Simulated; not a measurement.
SrB3Pt:

```
Sr B Pt
1.0
     4.54056    0.00000    0.00000
     0.00000    4.54056    0.00000
     0.00000    0.00000    4.54056
Sr B Pt
1 3 1
Direct
  0.00000 0.00000 0.00000
  0.50000 0.00000 0.00000
  0.00000 0.50000 0.00000
  0.00000 0.00000 0.50000
  0.50000 0.50000 0.50000
```

The cell was built by a generator and needn't be a form met in nature.

* Program: an electronic-structure code
* Task: relaxation of cell and atoms
* Functional: PBE
* Potentials or basis: built-in PAW
* Cutoff: 420 eV (not typed: the program's choice for these potentials)
* k mesh: 5 × 5 × 5
* Occupations: fermi-dirac, width 0.05 eV
* Spin: no spin polarisation
* Hubbard terms: Pt d U = 5 eV

At the start: volume 18.72 Å³/atom.

**Question.** How do energy, volume and symmetry change on relaxing?

**Answer.** It ends after 7 steps and the volume is 22.44 Å³/atom (+19.9 %); space group Pm-3m (No. 221, to 0.05 Å).

Step by step:
| step | energy change (eV) | largest force (eV/Å) | volume (Å³) |
| --- | --- | --- | --- |
| 1 | 0.0000 | 0.0000 | 93.61 |
| 2 | -0.0579 | 0.0000 | 97.75 |
| 3 | -0.1470 | 0.0000 | 112.53 |
| 4 | -0.1476 | 0.0000 | 111.51 |
| 5 | -0.1568 | 0.0000 | 111.51 |
| 6 | -0.1569 | 0.0000 | 112.21 |
| 7 | -0.1571 | 0.0000 | 112.21 |

Final structure:
```cif
data_structure
_symmetry_space_group_name_H-M 'P 1'
_symmetry_Int_Tables_number 1
_cell_length_a 4.8233
_cell_length_b 4.8233
_cell_length_c 4.8233
_cell_angle_alpha 90.000
_cell_angle_beta 90.000
_cell_angle_gamma 90.000
_cell_volume 112.21
loop_
_atom_site_label
_atom_site_type_symbol
_atom_site_fract_x
_atom_site_fract_y
_atom_site_fract_z
_atom_site_occupancy
Sr1 Sr 0.00000 0.00000 0.00000 1
B1 B 0.50000 0.00000 0.00000 1
B2 B 0.00000 0.50000 0.00000 1
B3 B 0.00000 0.00000 0.50000 1
Pt1 Pt 0.50000 0.50000 0.50000 1
```

Caveat: the volume moved by over 15 %; the plane-wave basis is chosen anew once the cell has moved, so the energies of steps on either side of that aren't comparable; U without spin polarisation on a metal has little footing; the U is typed as a test and isn't derived for this compound.

Run time: the PBE+U cell relaxation behind this (5 atoms in its input) took 7.8 s (wall time) on 2 threads of AMD EPYC 9R45 (Zen 5), with a peak memory of 0.45 GiB. The command was `dft run input.yaml --threads 2 --pin off --max-ram 5632MiB --backend cpu --events-out ev --progress --plain --runs-dir out`. The host was shared with other jobs. The program was a development build.
